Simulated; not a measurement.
# Co: the cost of one run

Computed with an electronic-structure code (DFT PBE, scalar-relativistic, plane waves, PAW, unless a step's input says otherwise).

**1. The system as given**

The structure is trigonal, space group R-3m (No. 166). Conventional cell: a = 2.652 Å, b = 2.652 Å, c = 5.137 Å, α = 90.00°, β = 90.00°, γ = 120.00°. Co (site symmetry -3m) is surrounded by 6 Co at 2.30 Å.

Coordinates:

```
CELL_PARAMETERS angstrom
1.32607 0.76560 1.71239
-1.32607 0.76560 1.71239
0.00000 -1.53121 1.71239
ATOMIC_POSITIONS crystal
Co 0.00000 0.00000 0.00000
```

This is candidate A: alpha-mercury type (R-3m, No. 166).

(A quick probe on a coarse mesh, which set the mesh and smearing, is not shown.)

**3. A loose first relaxation (candidate A)**

File input.yaml:

```yaml
crystal:
  lattice:
    - [1.3260657964, 0.7656044445, 1.7123874043]
    - [-1.3260657964, 0.7656044445, 1.7123874043]
    - [0.0, -1.531208889, 1.7123874043]
  atoms:
    - { symbol: Co, position: [0.0, 0.0, 0.0], spin: 1.92 }
basis:
  ecutwfc: 420
kpoints:
  mp_grid: { grid: [9, 9, 9] }
hamiltonian:
  xc: pbe
scf:
  occupations: { method: gaussian, width: 0.1 }
  lower_state_search: "off"
output:
  forces: true
  stress: true
  eigenvalues: true
  populations: true
magnetization:
  spin_polarized: true
relax:
  adjacent_minimum: "off"
  f_tol: 0.04
  max_steps: 70
  cell: { stress_tol: 0.4 }
```

What time and memory should one allow on 1 thread of an x86-64 CPU, shared host?

About 15 s, with a peak of 0.34 GiB.
